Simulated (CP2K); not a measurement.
**CH6O2Si2 (SMILES O[Si]1([SiH3])CO1): GFN0-xTB**

What is the energy change on altering one bond length of CH6O2Si2 at GFN0-xTB? 

The results are computed with CP2K 2026.2.

3 further runs of the same task are left out: 3 set aside as unsound or not needed.

### Step 1. Starting point

CH6O2Si2 has 11 atoms, charge 0, and is taken as a singlet. As SMILES, `O[Si]1([SiH3])CO1`. Geometry: a rough force-field guess. This is one conformer, not always the lowest.

Bond lengths: O1–Si2 1.585 Å, Si2–Si3 2.231 Å, Si2–C4 1.855 Å, Si2–O5 1.663 Å, C4–O5 1.387 Å, O1–H6 1.038 Å, Si3–H7 1.532 Å, Si3–H8 1.450 Å, Si3–H9 1.545 Å, C4–H10 1.031 Å, C4–H11 1.127 Å. Some angles: O1–Si2–Si3 118.7°, O1–Si2–C4 121.6°, O1–Si2–O5 109.3°, Si3–Si2–C4 119.6°, Si3–Si2–O5 112.4°, C4–Si2–O5 46.1°, Si2–C4–O5 59.7°, Si2–O5–C4 74.3°, Si2–O1–H6 116.3°, Si2–Si3–H7 112.3°.

### Step 2. The energy at GFN0-xTB

File molecule.xyz:

```xyz
11

O     -1.912000     0.799600     0.206800
Si    -0.512800     0.124200    -0.106900
Si     0.748900    -0.570200     1.596400
C      0.087400    -0.107200    -1.846600
O      0.331500     1.080900    -1.173100
H     -2.063700     1.747000    -0.189600
H      1.993500    -1.329600     1.127300
H      0.068300    -1.469800     2.506700
H      1.282100     0.578500     2.481600
H      0.813800    -0.821600    -2.006700
H     -0.771500    -0.088900    -2.575400
```

File job.inp:

```
&GLOBAL
  PROJECT job
  RUN_TYPE ENERGY
  PRINT_LEVEL MEDIUM
&END GLOBAL
&FORCE_EVAL
  METHOD Quickstep
  &DFT
    CHARGE 0
    MULTIPLICITY 1
    &QS
      METHOD XTB
      EPS_DEFAULT 1.0E-10
      &XTB
        GFN_TYPE 0
        CHECK_ATOMIC_CHARGES F
      &END XTB
    &END QS
    &POISSON
      PERIODIC NONE
      POISSON_SOLVER ANALYTIC
    &END POISSON
    &SCF
      SCF_GUESS ATOMIC
      EPS_SCF 1.0E-07
      MAX_SCF 150
      ADDED_MOS 4
      &DIAGONALIZATION
        ALGORITHM STANDARD
      &END DIAGONALIZATION
      &MIXING
        METHOD DIRECT_P_MIXING
        ALPHA 0.4
      &END MIXING
      &SMEAR ON
        METHOD FERMI_DIRAC
        ELECTRONIC_TEMPERATURE [K] 300
      &END SMEAR
    &END SCF
    &PRINT
      &MOMENTS
        PERIODIC F
        REFERENCE COM
        MAX_MOMENT 1
      &END MOMENTS
      &MO ON
        ENERGIES T
        OCCUPATION_NUMBERS T
        NDIGITS 6
        &EACH
          QS_SCF 0
        &END EACH
        ADD_LAST NUMERIC
      &END MO
      &HIRSHFELD OFF
      &END HIRSHFELD
    &END PRINT
  &END DFT
  &SUBSYS
    &CELL
      ABC [angstrom] 14.1 13.2 15.1
      PERIODIC NONE
    &END CELL
    &TOPOLOGY
      COORD_FILE_NAME molecule.xyz
      COORD_FILE_FORMAT XYZ
      &CENTER_COORDINATES
      &END CENTER_COORDINATES
    &END TOPOLOGY
  &END SUBSYS
&END FORCE_EVAL
```

On the command line:

```bash
$ OMP_NUM_THREADS=1 cp2k.psmp -i job.inp > job.out 2>&1
```

The program printed:

```text
CP2K| version string:                                       CP2K version 2026.2
[...]
 GLOBAL| Method name                                                        CP2K
[...]
 GLOBAL| Run type                                                         ENERGY
[...]
                             - Atoms:                                         11
[...]
                             - Spherical basis functions:                     42
[...]
 Number of electrons:                                                         30
[...]
  Fermi energy:                                                -0.30033694640630
[...]
 TB_DIPOLE| Moment [Debye]         -1.87085735      -1.72265684       1.93329583
 TB_DIPOLE| Derivative [a.u.]       0.00000000       0.00000000       0.00000000
[...]
 ENERGY| Total FORCE_EVAL ( QS ) energy [hartree]            -15.514487235673124
[...]
```

Wall time 1.1 s (1 thread of Intel Xeon 6975P-C (Granite Rapids), shared host); peak memory 0.19 GiB.

### Step 3. The distorted shape at the same level

File molecule.xyz:

```xyz
11

O     -3.173711     1.494006    -1.496515
Si    -1.774511     0.818606    -1.810215
Si     0.748900    -0.570200     1.596400
C     -1.174311     0.587206    -3.549915
O     -0.930211     1.775306    -2.876415
H     -3.325411     2.441406    -1.892915
H      1.993500    -1.329600     1.127300
H      0.068300    -1.469800     2.506700
H      1.282100     0.578500     2.481600
H     -0.447911    -0.127194    -3.710015
H     -2.033211     0.605506    -4.278715
```

File calc.inp:

```
&GLOBAL
    PROJECT calc
    RUN_TYPE ENERGY
    PRINT_LEVEL MEDIUM
&END GLOBAL

&FORCE_EVAL
    METHOD QS
    &DFT
        &QS
            METHOD XTB
            EPS_DEFAULT 1.0E-10
            &XTB
                GFN_TYPE 0
                CHECK_ATOMIC_CHARGES F
            &END XTB
        &END QS
        &POISSON
            PERIODIC NONE
            POISSON_SOLVER ANALYTIC
        &END POISSON
        &SCF
            SCF_GUESS ATOMIC
            EPS_SCF 1.0E-07
            MAX_SCF 150
            ADDED_MOS 4
            &DIAGONALIZATION
                ALGORITHM STANDARD
            &END DIAGONALIZATION
            &MIXING
                METHOD DIRECT_P_MIXING
                ALPHA 0.4
            &END MIXING
            &SMEAR ON
                METHOD FERMI_DIRAC
                ELECTRONIC_TEMPERATURE [K] 300
            &END SMEAR
        &END SCF
        &PRINT
            &MOMENTS
                PERIODIC F
                REFERENCE COM
                MAX_MOMENT 1
            &END MOMENTS
            &MO ON
                ENERGIES T
                OCCUPATION_NUMBERS T
                NDIGITS 6
                &EACH
                    QS_SCF 0
                &END EACH
                ADD_LAST NUMERIC
            &END MO
            &HIRSHFELD OFF
            &END HIRSHFELD
        &END PRINT
    &END DFT
    &SUBSYS
        &CELL
            ABC 15.3 13.9 16.8
            PERIODIC NONE
        &END CELL
        &TOPOLOGY
            COORD_FILE_NAME molecule.xyz
            COORD_FILE_FORMAT XYZ
            &CENTER_COORDINATES
            &END CENTER_COORDINATES
        &END TOPOLOGY
    &END SUBSYS
&END FORCE_EVAL
```

On the command line:

```bash
$ OMP_NUM_THREADS=1 cp2k.psmp -i calc.inp -o calc.out
```

The program printed:

```text
CP2K| version string:                                       CP2K version 2026.2
[...]
 GLOBAL| Method name                                                        CP2K
[...]
 GLOBAL| Run type                                                         ENERGY
[...]
                             - Atoms:                                         11
[...]
                             - Spherical basis functions:                     42
[...]
 Number of electrons:                                                         30
[...]
  Fermi energy:                                                -0.33371851821287
[...]
 TB_DIPOLE| Moment [Debye]          8.50420136      -7.47711712      16.18967645
 TB_DIPOLE| Derivative [a.u.]       0.00000000       0.00000000       0.00000000
[...]
 ENERGY| Total FORCE_EVAL ( QS ) energy [hartree]            -15.413807199974221
[...]
```

It took 0.95 s on 1 thread of Intel Xeon 6975P-C (Granite Rapids), shared host; peak memory 0.18 GiB.

### Step 4. Summary of results

At GFN0-xTB:

```
                                                           quantity         value
                                          first shape: total energy  -15.51449 Eh
             first shape: dipole moment (from atomic charges alone)        3.19 D
                                           first shape: HOMO energy     -10.18 eV
                                           first shape: LUMO energy      -7.28 eV
                                         first shape: HOMO–LUMO gap       2.91 eV
                                     first shape: dispersion energy  -8.55 kJ/mol
                                      distorted shape: total energy  -15.41381 Eh
         distorted shape: dipole moment (from atomic charges alone)       19.76 D
                                       distorted shape: HOMO energy      -9.34 eV
                                       distorted shape: LUMO energy      -8.82 eV
                                     distorted shape: HOMO–LUMO gap       0.52 eV
                                 distorted shape: dispersion energy  -6.97 kJ/mol
energy change with the Si2–Si3 bond stretched from 2.231 to 4.461 Å      2.740 eV
```

One bond (distorted shape) is far stretched, which a spin-restricted single reference describes badly. With the Si2–Si3 bond stretched from 2.231 to 4.461 Å the energy rises by 2.74 eV (63 kcal/mol). The first shape isn't relaxed at this level, so the change isn't measured from a minimum. A restricted reference can't describe the breaking bond well at this length. The dipole (first shape) comes from point charges on the atoms alone, without atomic dipoles, so it is partial. The dipole (distorted shape) comes from point charges on the atoms alone, without atomic dipoles, so it is partial.
